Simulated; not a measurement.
# GeIrRu3: a trial structure relaxed, part 2 of 2

The task: take a trial cell of GeIrRu3 to zero force and stress.

DFT PBE, scalar-relativistic, plane waves, PAW. The steps go on from the part before.

**4. Spin check on a coarse mesh**

Contents of input.yaml:

```yaml
crystal:
  lattice:
    - [4.6724920325, 0.0, 0.0]
    - [0.0, 4.6724920325, 0.0]
    - [0.0, 0.0, 4.6724920325]
  atoms:
    - { symbol: Ge, position: [0.5, 0.5, 0.5] }
    - { symbol: Ru, position: [0.5, 0.0, 0.0], spin: 1.0 }
    - { symbol: Ru, position: [0.0, 0.5, 0.0], spin: 1.0 }
    - { symbol: Ru, position: [0.0, 0.0, 0.5], spin: 1.0 }
    - { symbol: Ir, position: [0.0, 0.0, 0.0], spin: 1.0 }
basis:
  ecutwfc: 420
kpoints:
  mp_grid: { grid: [4, 4, 4] }
hamiltonian:
  xc: pbe
scf:
  occupations: { method: gaussian, width: 0.1 }
  lower_state_search: "off"
output:
  forces: true
  stress: true
  eigenvalues: true
  populations: true
magnetization:
  spin_polarized: true
```

Run with:

```
dft run input.yaml --threads 1 --pin off --max-ram 2560MiB --backend cpu --events-out ev --progress --plain --runs-dir out
```

What it wrote, cut to the lines that bear on the results:

```text
[...]
SCF converged after 22 iterations
Magnetization: 0.0000 μB (39.5000 up, 39.5000 down)
Absolute magnetization: 0.0000 μB (∫|ρ↑−ρ↓|, with the PAW one-centre terms)
Spin contamination: 0.0000 ħ² per cell (⟨S²⟩ above its minimum at these occupations)
[...]
        0.000000       0.050733      -0.000000
        0.000000      -0.000000       0.050733
  P = ⅓ Tr σ = 0.0507 GPa (0.507 kbar)
--- Band table (eV; the first three rows and the last of 20) ---
[...]
--- Löwdin populations: 5 sites ---
  site symbol       q [e]    m [muB]
     0     Ge     14.1286    -0.0000
     1     Ru     15.9760     0.0000
     2     Ru     15.9760     0.0000
     3     Ru     15.9760     0.0000
     4     Ir     16.5940    -0.0000
  spilling = 0.004421 (of n_electrons = 79.000000)
```

It took 3.8 s on 1 thread of AMD EPYC 9R45 (Zen 5), shared host; peak memory 0.48 GiB.

Per atom:

```
atom  Löwdin electrons
 Ge1             14.13
 Ru2             15.98
 Ru3             15.98
 Ru4             15.98
 Ir5             16.59
```

The Löwdin counts miss 0.35 of the 79 electrons, which the atomic orbitals do not span, so they are no charges.

The same cell is solved with trial moments on Ir and Ru. The largest site moment that stays is 0.00 μB and the cell's total 0.00 μB. The workflow keeps spin only above 0.25 μB on a site, so the next run goes without spin.

**5. Full relaxation**

The end of the coarse run is made exact in the group found at a tolerance of 0.06 Å and reduced to its primitive cell.

Contents of input.yaml:

```yaml
crystal:
  lattice:
    - [4.6724920325, 0.0, 0.0]
    - [0.0, 4.6724920325, 0.0]
    - [0.0, 0.0, 4.6724920325]
  atoms:
    - { symbol: Ge, position: [0.5, 0.5, 0.5] }
    - { symbol: Ru, position: [0.5, 0.0, 0.0] }
    - { symbol: Ru, position: [0.0, 0.5, 0.0] }
    - { symbol: Ru, position: [0.0, 0.0, 0.5] }
    - { symbol: Ir, position: [0.0, 0.0, 0.0] }
basis:
  ecutwfc: 420
kpoints:
  mp_grid: { grid: [8, 8, 8] }
hamiltonian:
  xc: pbe
scf:
  occupations: { method: gaussian, width: 0.1 }
output:
  forces: true
  stress: true
  eigenvalues: true
  write_density: true
  write_potential: true
  elf: true
  volumetric_format: npy
relax:
  adjacent_minimum: "off"
  f_tol: 0.01
  max_steps: 80
  cell: { stress_tol: 0.05 }
```

Run with:

```
dft run input.yaml --threads 1 --pin off --max-ram 2560MiB --backend cpu --events-out ev --progress --plain --runs-dir out
```

What it wrote:

```text
Warning: RAYON_NUM_THREADS=1 ignored (pool sized by the plan → 1); use --threads N
Engine: dft, x86_64-unknown-linux-gnu
Pseudopotentials: kind: paw
Pseudopotential: Ge, paw, valence charge 14, recommended cutoff 420 eV (normal), Ge.paw
Pseudopotential: Ru, paw, valence charge 16, recommended cutoff 420 eV (normal), Ru.paw
Pseudopotential: Ir, paw, valence charge 17, recommended cutoff 420 eV (normal), Ir.paw
Functional definition: PBE
  parameter kappa = 0.804
  parameter beta = 0.06672455060314922
  exchange = pbe_x(kappa = kappa, mu = beta*pi^2/3)
  correlation = pbe_c(beta = beta)
Crystal: 5 atoms, lattice volume = 102.011 Å³
Basis set: ecut = 420 eV, 1935 PW (Γ), exchange–correlation on 64×64×64 points (8 copies of the dense FFT grid, shifted against one another)
Bands: 48, of which v1, the nominal top of the filled ones, is band 40 counted from 1 (39 counted from 0)
Symmetry: 48 space group operations
Space group: Pm-3m (ITA 221), of the structure as read, at distance tolerance 4.7e-5 Å
k-points: 35 of 512
Non-local potential: Ge, projectors of the file, l = 0: 2, l = 1: 2, l = 2: 3, l = 3: 1
Non-local potential: Ru, projectors of the file, l = 0: 3, l = 1: 2, l = 2: 2, l = 3: 1
Non-local potential: Ir, projectors of the file, l = 0: 3, l = 1: 2, l = 2: 2, l = 3: 1
PAW form: soft (Blöchl's): semilocal exchange-correlation on the pseudo side does not see the compensation charge
PAW one-centre angular grid: Ge, 590 points (default); XC on 64 Gauss nodes
PAW one-centre angular grid: Ru, 590 points (default); XC on 64 Gauss nodes
PAW one-centre angular grid: Ir, 590 points (default); XC on 64 Gauss nodes
Initial density: superposition of atomic densities (neutral atoms: chi_scale 0, normalization atom), corrected by the library's trained network
Initial wavefunctions: pseudopotential atomic-orbital guess
Functional: x = pbe(κ = 0.804, μ = 0.2195149727645171), c = pbe(β = 0.06672455060314922)
SCF iter   1: F=—  HF=-33857.908073 eV  |F-HF|=—  |Δ(HF+E_count)|=         —  Δρ=1.66e-2  dr2=2.62e-1  ethr=1.77e-3  ⟨swp⟩=5.9  Hψ=5750  notcnv=0
preconditioner: auto → Kerker (q_TF=auto, 2.614 Å⁻¹)  [metal: Δε(μ)=0.021 eV  Ē_g=9.412 eV  σ=0.100 eV  W_gap=0.12  n_scr=26 (ndim 8)  ℏωp=25.2 eV  f_vac=0.000  D(μ)=7.27/eV (n_scr^D=80)]
SCF iter   2: F=—  HF=-33857.886561 eV  |F-HF|=—  |Δ(HF+E_count)|=   2.15e-2  Δρ=8.87e-3  dr2=6.95e-2  ethr=3.32e-4  ⟨swp⟩=1.0  Hψ=1960  notcnv=0
SCF iter   3: F=—  HF=-33857.877835 eV  |F-HF|=—  |Δ(HF+E_count)|=   8.73e-3  Δρ=9.45e-4  dr2=8.94e-4  ethr=8.80e-5  ⟨swp⟩=1.7  Hψ=1681  notcnv=0
SCF iter   4: F=—  HF=-33857.877919 eV  |F-HF|=—  |Δ(HF+E_count)|=   8.37e-5  Δρ=3.34e-4  dr2=1.24e-4  ethr=1.13e-6  ⟨swp⟩=2.1  Hψ=2157  notcnv=0
SCF iter   5: F=—  HF=-33857.877930 eV  |F-HF|=—  |Δ(HF+E_count)|=   1.11e-5  Δρ=8.69e-5  dr2=1.05e-5  ethr=1.57e-7  ⟨swp⟩=2.0  Hψ=2023  notcnv=0
SCF iter   6: F=—  HF=-33857.878061 eV  |F-HF|=—  |Δ(HF+E_count)|=   1.31e-4  Δρ=4.13e-5  dr2=1.65e-6  ethr=1.33e-8  ⟨swp⟩=2.1  Hψ=2646  notcnv=0
SCF iter   7: F=—  HF=-33857.878060 eV  |F-HF|=—  |Δ(HF+E_count)|=   8.29e-7  Δρ=1.72e-5  dr2=3.06e-7  ethr=2.09e-9  ⟨swp⟩=2.0  Hψ=2434  notcnv=0
SCF iter   8: F=-33857.878060 eV  HF=-33857.878060 eV  |F-HF|=3.74e-9  |Δ(HF+E_count)|=   1.01e-7  Δρ=6.37e-6  dr2=2.35e-8  ethr=1.27e-10  ⟨swp⟩=10.7  Hψ=10453  notcnv=0
SCF 1 converged in 8 iterations: F = -33857.878060 eV  dr2 = 2.35e-8
relax step   1: F+E_penalty+E_count = -33857.87806041 eV  Δ(F+E_penalty+E_count) = +0.000e0 eV  max|allowed force component| = 2.419e-28 eV/Å  Δτ_max = 0.0000 Å  P = +1.017 GPa  Ω = 102.011 Å³  (8 SCF iters, dr2 threshold 1.00e-7 eV, accepted)
Crystal: 5 atoms, lattice volume = 103.119 Å³
Basis set: ecut = 420 eV, 2007 PW (Γ), exchange–correlation on 64×64×64 points (8 copies of the dense FFT grid, shifted against one another)
Initial density: handed on by an earlier stage of this run
Initial wavefunctions: those handed on with the density
iter 1 solved again at ethr=1.16e-6 eV; its pass at ethr=3.10e-3 eV (dr2=9.17e-4 eV) is discarded
SCF iter   1: F=—  HF=-33857.879587 eV  |F-HF|=—  |Δ(HF+E_count)|=         —  Δρ=7.74e-4  dr2=9.96e-4  ethr=1.16e-6  ⟨swp⟩=2.0  Hψ=6920  notcnv=0
preconditioner: auto → Kerker (q_TF=auto, 2.610 Å⁻¹)  [metal: Δε(μ)=0.016 eV  Ē_g=9.364 eV  σ=0.100 eV  W_gap=0.09  n_scr=26 (ndim 8)  ℏωp=25.1 eV  f_vac=0.000  D(μ)=7.18/eV (n_scr^D=80)]
SCF iter   2: F=—  HF=-33857.879508 eV  |F-HF|=—  |Δ(HF+E_count)|=   7.82e-5  Δρ=3.97e-4  dr2=2.65e-4  ethr=1.16e-6  ⟨swp⟩=1.0  Hψ=1680  notcnv=0
SCF iter   3: F=—  HF=-33857.879597 eV  |F-HF|=—  |Δ(HF+E_count)|=   8.88e-5  Δρ=5.75e-5  dr2=4.60e-6  ethr=3.36e-7  ⟨swp⟩=1.7  Hψ=1733  notcnv=0
iter 4 did not close the SCF: its close was put off for the readings that it lacked (scf_convergence_deferred on its scf_iter line)
SCF iter   4: F=-33857.879597 eV  HF=-33857.879597 eV  |F-HF|=4.52e-7  |Δ(HF+E_count)|=   3.48e-8  Δρ=1.55e-5  dr2=2.40e-7  ethr=5.82e-9  ⟨swp⟩=2.0  Hψ=2457  notcnv=0
iter 5 did not close the SCF: its close was put off for the readings that it lacked (scf_convergence_deferred on its scf_iter line)
SCF iter   5: F=-33857.879597 eV  HF=-33857.879597 eV  |F-HF|=8.50e-8  |Δ(HF+E_count)|=   1.69e-7  Δρ=7.46e-6  dr2=1.07e-7  ethr=3.03e-10  ⟨swp⟩=2.0  Hψ=2229  notcnv=0
SCF iter   6: F=-33857.879597 eV  HF=-33857.879597 eV  |F-HF|=6.51e-9  |Δ(HF+E_count)|=   1.28e-8  Δρ=2.41e-6  dr2=1.04e-8  ethr=1.36e-10  ⟨swp⟩=5.5  Hψ=9758  notcnv=0
SCF 2 converged in 6 iterations: F = -33857.879597 eV  dr2 = 1.04e-8
relax step   2: F+E_penalty+E_count = -33857.87959709 eV  Δ(F+E_penalty+E_count) = -1.537e-3 eV  max|allowed force component| = 5.322e-29 eV/Å  Δτ_max = 0.0000 Å  P = -0.452 GPa  Ω = 103.119 Å³  energy of the carried Pulay correction = -3.665e-4 eV  (6 SCF iters, dr2 threshold 5.00e-7 eV, accepted)
Crystal: 5 atoms, lattice volume = 102.776 Å³
iter 1 solved again at ethr=1.08e-7 eV; its pass at ethr=3.10e-3 eV (dr2=8.49e-5 eV) is discarded
SCF iter   1: F=—  HF=-33857.880092 eV  |F-HF|=—  |Δ(HF+E_count)|=         —  Δρ=2.40e-4  dr2=9.47e-5  ethr=1.08e-7  ⟨swp⟩=2.0  Hψ=6600  notcnv=0
preconditioner: auto → Kerker (q_TF=auto, 2.611 Å⁻¹)  [metal: Δε(μ)=0.015 eV  Ē_g=9.382 eV  σ=0.100 eV  W_gap=0.08  n_scr=26 (ndim 8)  ℏωp=25.1 eV  f_vac=0.000  D(μ)=7.14/eV (n_scr^D=80)]
SCF iter   2: F=—  HF=-33857.880205 eV  |F-HF|=—  |Δ(HF+E_count)|=   1.12e-4  Δρ=1.20e-4  dr2=2.35e-5  ethr=1.08e-7  ⟨swp⟩=1.0  Hψ=1680  notcnv=0
SCF iter   3: F=—  HF=-33857.880202 eV  |F-HF|=—  |Δ(HF+E_count)|=   2.44e-6  Δρ=1.94e-5  dr2=6.65e-7  ethr=2.98e-8  ⟨swp⟩=1.1  Hψ=1684  notcnv=0
iter 4 did not close the SCF: its close was put off for the readings that it lacked (scf_convergence_deferred on its scf_iter line)
SCF iter   4: F=-33857.880202 eV  HF=-33857.880202 eV  |F-HF|=1.92e-8  |Δ(HF+E_count)|=   8.10e-8  Δρ=4.18e-6  dr2=2.87e-8  ethr=8.41e-10  ⟨swp⟩=2.0  Hψ=2296  notcnv=0
iter 5 did not close the SCF: its close was put off for the readings that it lacked (scf_convergence_deferred on its scf_iter line)
SCF iter   5: F=-33857.880202 eV  HF=-33857.880202 eV  |F-HF|=1.04e-8  |Δ(HF+E_count)|=  8.95e-10  Δρ=1.95e-6  dr2=6.40e-9  ethr=3.63e-11  ⟨swp⟩=2.0  Hψ=2302  notcnv=0
SCF iter   6: F=-33857.880202 eV  HF=-33857.880202 eV  |F-HF|=3.42e-10  |Δ(HF+E_count)|=   3.31e-9  Δρ=6.97e-7  dr2=6.46e-10  ethr=8.11e-12  ⟨swp⟩=4.7  Hψ=8706  notcnv=0
SCF 3 converged in 6 iterations: F = -33857.880202 eV  dr2 = 6.46e-10
relax step   3: F+E_penalty+E_count = -33857.88020236 eV  Δ(F+E_penalty+E_count) = -6.053e-4 eV  max|allowed force component| = 4.102e-29 eV/Å  Δτ_max = 0.0000 Å  P = -0.006 GPa  Ω = 102.776 Å³  energy of the carried Pulay correction = -2.534e-4 eV  (6 SCF iters, dr2 threshold 5.00e-7 eV, accepted)
Initial wavefunctions: pseudopotential atomic-orbital guess (no wavefunctions were taken with the density)
iter 1 solved again at ethr=2.86e-7 eV; its pass at ethr=3.10e-3 eV (dr2=2.26e-4 eV) is discarded
SCF iter   1: F=—  HF=-33857.879632 eV  |F-HF|=—  |Δ(HF+E_count)|=         —  Δρ=3.17e-4  dr2=2.20e-6  ethr=2.86e-7  ⟨swp⟩=3.0  Hψ=10177  notcnv=0
preconditioner: auto → Kerker (q_TF=auto, 2.611 Å⁻¹)  [metal: Δε(μ)=0.015 eV  Ē_g=9.381 eV  σ=0.100 eV  W_gap=0.09  n_scr=26 (ndim 8)  ℏωp=25.1 eV  f_vac=0.000  D(μ)=7.14/eV (n_scr^D=80)]
SCF iter   2: F=—  HF=-33857.880272 eV  |F-HF|=—  |Δ(HF+E_count)|=   6.40e-4  Δρ=1.61e-4  dr2=5.64e-7  ethr=2.78e-9  ⟨swp⟩=2.0  Hψ=2465  notcnv=0
SCF iter   3: F=—  HF=-33857.880446 eV  |F-HF|=—  |Δ(HF+E_count)|=   1.74e-4  Δρ=3.84e-6  dr2=5.00e-9  ethr=7.14e-10  ⟨swp⟩=2.0  Hψ=2095  notcnv=0
SCF iter   4: F=—  HF=-33857.880446 eV  |F-HF|=—  |Δ(HF+E_count)|=   4.16e-8  Δρ=8.99e-7  dr2=5.89e-10  ethr=6.32e-12  ⟨swp⟩=2.0  Hψ=2883  notcnv=0
SCF iter   5: F=—  HF=-33857.880446 eV  |F-HF|=—  |Δ(HF+E_count)|=  1.75e-10  Δρ=2.84e-7  dr2=1.08e-10  ethr=1.00e-12  ⟨swp⟩=2.0  Hψ=1941  notcnv=0
SCF iter   6: F=-33857.880446 eV  HF=-33857.880446 eV  |F-HF|=2.18e-11  |Δ(HF+E_count)|=  5.09e-11  Δρ=1.66e-7  dr2=3.52e-11  ethr=1.00e-12  ⟨swp⟩=5.2  Hψ=6986  notcnv=0
SCF 4 converged in 6 iterations: F = -33857.880446 eV  dr2 = 3.52e-11
relax step   4: F+E_penalty+E_count = -33857.88044562 eV  Δ(F+E_penalty+E_count) = -2.433e-4 eV  max|allowed force component| = 2.062e-28 eV/Å  Δτ_max = 0.0000 Å  P = -0.008 GPa  Ω = 102.776 Å³  stress off target by 8.27e-3 GPa  SCF on the basis re-selected at this cell (its energy is not comparable with the rows above)  (6 SCF iters)
basis re-selected at this cell: Δ(F+E_penalty+E_count) = -2.433e-4 eV, ΔP = -0.002 GPa vs the last step (what re-selecting the basis moved, of the pressure what is left beyond the Pulay correction that the steps carried, after the strain that the cell walked since its last selection, with what the two solves' SCF thresholds leave and, on support functions, any second-order correction that the steps lacked; it is no measure of the basis error at this ecutwfc). This SCF's stress stands 8.27e-3 GPa from its target on what of the cell is left free (relax.cell.stress_tol is 5.00e-2 GPa) and its largest allowed force component is 2.06e-28 eV/Å (relax.f_tol is 1.00e-2 eV/Å): within both
SCF converged after 6 iterations
Free energy (F): -33857.880446 eV
Harris-Foulkes:  -33857.880446 eV  (|F-HF|=2.18e-11)
Internal energy: -33857.844724 eV  (E = F + TS)
E sigma→0 (E₀):  -33857.862585 eV
Entropy (-TS):   -0.035722 eV (-7.144 meV/atom)
Fermi energy:    13.620825 eV
--- Per-component energies (eV) ---
  E_band       = -970.258214
  E_kinetic    = 2270.562374
  E_local      = -10019.372689  (includes V_loc(G=0)·N_el)
  E_nonlocal   = 1529.991229
  E_hartree    = 3763.354683
  E_xc         = -905.283479
  E_vxc        = -1068.592370  (∫ρ·V_xc dr)
  E_paw        = -21626.582385  (= ΣΔE_a)
  E_vpaw       = -1209.556423  (= ΣTr[D̂ρ^β])
  E_aug_tail   = -0.000142  (compensation charges beyond the density's cutoff)
  E_ewald      = -8870.514316
  E_smearing   = -0.035722  (= −TS)
  E_closure    = 0.000000  (closes the sum)
  Σ components = -33857.880446   (vs F -33857.880446, Δ=0.00e0)
--- Forces (eV/Å), atoms counted from 1 ---
  atom   1  Ge    -0.00000000    -0.00000000     0.00000000
  atom   2  Ru     0.00000000     0.00000000    -0.00000000
  atom   3  Ru     0.00000000     0.00000000    -0.00000000
  atom   4  Ru     0.00000000    -0.00000000    -0.00000000
  atom   5  Ir    -0.00000000    -0.00000000     0.00000000
  max |Σ_I F_I| component: 2.31e-28 eV/Å
--- Stress (GPa, compression-positive) ---
       -0.008269      -0.000000      -0.000000
       -0.000000      -0.008269      -0.000000
       -0.000000      -0.000000      -0.008269
  P = ⅓ Tr σ = -0.0083 GPa (-0.083 kbar)
--- Band table (eV; the first three rows and the last of 35) ---
  k-point 0: bands = ["-79.8112", "-58.7013", "-58.6930", "-58.6930", "-36.8372", "-36.8372", "-36.8372", "-29.1230", "-29.1230", "-29.1230", "-28.4803", "-28.4803", "-28.4803", "-28.4734", "-28.4734", "-28.4734", "-11.1097", "-11.1097", "-11.1096", "-11.1096", "-11.1096", "4.9390", "6.9321", "6.9321", "7.1461", "7.5136", "7.5136", "7.5136", "11.4106", "11.4106", "12.8787", "12.8787", "12.8787", "13.1363", "13.1363", "13.1363", "13.1496", "13.5642", "13.5642", "13.5642", "14.0309", "15.0042", "15.0042", "15.0042", "15.7208", "15.7208", "18.3072", "18.3072"]
  k-point 1: bands = ["-79.8111", "-58.7011", "-58.6936", "-58.6930", "-36.8372", "-36.8372", "-36.8257", "-29.1444", "-29.1230", "-29.1230", "-28.4805", "-28.4802", "-28.4802", "-28.4739", "-28.4739", "-28.4735", "-11.1096", "-11.1096", "-11.1096", "-11.1096", "-11.1096", "5.0305", "6.9358", "7.0121", "7.2849", "7.5217", "7.6008", "7.6008", "11.2474", "11.4928", "12.4277", "12.5070", "12.5070", "12.8519", "13.1043", "13.1043", "13.5644", "13.8832", "13.9253", "13.9253", "13.9579", "14.8560", "14.8560", "15.0050", "15.6460", "15.7011", "17.8448", "18.4014"]
  k-point 2: bands = ["-79.8111", "-58.7007", "-58.6951", "-58.6930", "-36.8369", "-36.8369", "-36.7977", "-29.1961", "-29.1229", "-29.1229", "-28.4809", "-28.4801", "-28.4801", "-28.4750", "-28.4750", "-28.4736", "-11.1096", "-11.1096", "-11.1096", "-11.1096", "-11.1093", "5.2751", "6.9424", "6.9446", "7.5416", "7.8345", "7.8345", "7.9757", "10.7250", "11.7237", "12.0675", "12.0675", "12.2333", "12.7313", "12.7313", "12.7876", "13.5647", "13.7431", "14.0968", "14.5411", "14.5411", "14.7213", "14.7213", "14.9465", "15.0069", "15.6560", "17.5441", "18.3129"]
  k-point 34: bands = ["-79.8107", "-58.6987", "-58.6987", "-58.6987", "-36.7563", "-36.7563", "-36.7563", "-29.3214", "-29.2437", "-29.2437", "-28.5145", "-28.5145", "-28.5145", "-28.4458", "-28.4458", "-28.4458", "-11.1099", "-11.1099", "-11.1099", "-11.1086", "-11.1086", "6.0655", "9.3555", "9.3555", "9.3555", "9.9965", "9.9965", "9.9965", "10.1099", "10.1099", "10.8451", "11.8339", "11.8339", "11.8339", "11.9636", "11.9636", "11.9636", "12.9544", "12.9544", "12.9544", "12.9776", "13.3141", "13.3141", "13.7015", "13.7015", "13.7015", "16.2017", "16.2017"]
--- Relaxed structure (3 steps of the walk, 3 accepted, 1 SCFs on fresh bases) ---
  F+E_penalty+E_count = -33857.88044562 eV   max|allowed force component| = 2.062e-28 eV/Å   (the final SCF, on the basis selected at the relaxed cell)
  cell:  # Å, volume = 102.7756 Å³
    - [4.684141512789252, 3.5308715647099323e-34, -2.5679065925163143e-34]
    - [3.5308715647099323e-34, 4.684141512789252, 0.0]
    - [-2.5679065925163143e-34, 0.0, 4.684141512789252]
  atoms:
    - { symbol: Ge, position: [0.49999999999999994, 0.49999999999999994, 0.49999999999999994] }
    - { symbol: Ru, position: [0.49999999999999994, 8.243694931898666e-36, -1.9235288174481453e-35] }
    - { symbol: Ru, position: [-1.5113440708521246e-34, 0.49999999999999994, -1.923528817446895e-35] }
    - { symbol: Ru, position: [-1.373949155334313e-35, -1.923528817447083e-35, 0.49999999999999994] }
    - { symbol: Ir, position: [1.3739491553138444e-34, -5.4957966212938904e-36, -5.4957966212357865e-36] }
```

It took 11 s on 1 thread of AMD EPYC 9R45 (Zen 5), shared host; peak memory 0.53 GiB.

Step by step:

```
step  E - E(step 1) (eV/cell)  largest force component (eV/Å)  pressure (GPa)  volume (Å³)
   1                   0.0000                          0.0000            1.02       102.01
   2                  -0.0015                          0.0000           -0.45       103.12
   3                  -0.0021                          0.0000           -0.01       102.78
   4                  -0.0024                          0.0000           -0.01       102.78
```

Step 1 is the start. Step 4 repeats the geometry before it on a plane-wave basis chosen anew for that cell, so its energy need not be comparable with the rows above.

|  | before | after | change |
| --- | --- | --- | --- |
| a (Å) | 4.672 | 4.684 | +0.2 % |
| b (Å) | 4.672 | 4.684 | +0.2 % |
| c (Å) | 4.672 | 4.684 | +0.2 % |
| volume (Å³/atom) | 20.40 | 20.56 | +0.7 % |
| shortest distance (Å) | 2.336 | 2.342 | +0.2 % |
| space group (0.01 Å) | Pm-3m | Pm-3m | same |

Forces and stress were held to the start's 48 operations: a distortion of lower symmetry was not tested.

Density in a lattice plane of the grid's cell (edges 4.68 and 4.68 Å, at 0.000 of the third edge), which holds Ru and Ir.

Values in e/Å³, 12 rows by 12 columns:
```
 8.07  5.59  1.48  0.62  1.32  5.43  8.29  5.43  1.32  0.62  1.48  5.59
 2.41  1.48  0.59  0.35  0.45  1.21  2.07  1.21  0.45  0.35  0.59  1.48
 0.80  0.62  0.35  0.22  0.19  0.24  0.29  0.24  0.19  0.22  0.35  0.62
 2.20  1.32  0.45  0.19  0.11  0.10  0.10  0.10  0.11  0.19  0.45  1.32
 7.95  5.43  1.21  0.24  0.10  0.06  0.06  0.06  0.10  0.24  1.21  5.43
10.12  8.29  2.07  0.29  0.10  0.06  0.04  0.06  0.10  0.29  2.07  8.29
 7.95  5.43  1.21  0.24  0.10  0.06  0.06  0.06  0.10  0.24  1.21  5.43
 2.20  1.32  0.45  0.19  0.11  0.10  0.10  0.10  0.11  0.19  0.45  1.32
 0.80  0.62  0.35  0.22  0.19  0.24  0.29  0.24  0.19  0.22  0.35  0.62
 2.41  1.48  0.59  0.35  0.45  1.21  2.07  1.21  0.45  0.35  0.59  1.48
 8.07  5.59  1.48  0.62  1.32  5.43  8.29  5.43  1.32  0.62  1.48  5.59
 8.98  8.07  2.41  0.80  2.20  7.95 10.12  7.95  2.20  0.80  2.41  8.07
```
Columns run along the first of these edges and rows up along the second, over one cell in 12 and 12 even steps from the bottom left corner. Atoms in the plane (fractional): Ru at (0.50, 1.00), Ru at (1.00, 0.50), Ir at (0.00, 1.00).

ELF in the same plane.

Values, 12 rows by 12 columns:
```
0.66 0.66 0.41 0.32 0.38 0.66 0.61 0.66 0.38 0.32 0.41 0.66
0.54 0.41 0.31 0.35 0.21 0.39 0.53 0.39 0.21 0.35 0.31 0.41
0.30 0.32 0.35 0.33 0.21 0.17 0.18 0.17 0.21 0.33 0.35 0.32
0.50 0.38 0.21 0.21 0.21 0.17 0.15 0.17 0.21 0.21 0.21 0.38
0.62 0.66 0.39 0.17 0.17 0.14 0.12 0.14 0.17 0.17 0.39 0.66
0.14 0.61 0.53 0.18 0.15 0.12 0.10 0.12 0.15 0.18 0.53 0.61
0.62 0.66 0.39 0.17 0.17 0.14 0.12 0.14 0.17 0.17 0.39 0.66
0.50 0.38 0.21 0.21 0.21 0.17 0.15 0.17 0.21 0.21 0.21 0.38
0.30 0.32 0.35 0.33 0.21 0.17 0.18 0.17 0.21 0.33 0.35 0.32
0.54 0.41 0.31 0.35 0.21 0.39 0.53 0.39 0.21 0.35 0.31 0.41
0.66 0.66 0.41 0.32 0.38 0.66 0.61 0.66 0.38 0.32 0.41 0.66
0.28 0.66 0.54 0.30 0.50 0.62 0.14 0.62 0.50 0.30 0.54 0.66
```
Columns run along the first of these edges and rows up along the second, over one cell in 12 and 12 even steps from the bottom left corner. Atoms in the plane (fractional): Ru at (0.50, 1.00), Ru at (1.00, 0.50), Ir at (0.00, 1.00).

Both are smooth fields of the valence electrons: close to the nuclei they are not physical.

**6. Summary of results**

The summary covers parts 1 to 2. Changes of volume or cell count from the first structure of part 1.

| quantity | value |
| --- | --- |
| symmetry at the end (tolerance 0.05 Å) | space group Pm-3m (No. 221) |
| conventional cell | a = 4.684 Å, b = 4.684 Å, c = 4.684 Å, α = 90.00°, β = 90.00°, γ = 90.00° |
| volume | 20.56 Å³/atom |
| energy over the elements | +1.70 eV/atom |
| gap on the mesh | none (metal) |

What this shows: The space group Pm-3m (No. 221) is kept, and the volume per atom grows by 61.3 % from the first guess. With a positive formation energy it can't be a ground state. No finished test with a distortion of lower symmetry is shown, so the end may be a saddle point. The runs treat Ir without spin-orbit coupling. Other magnetic orders were not searched.
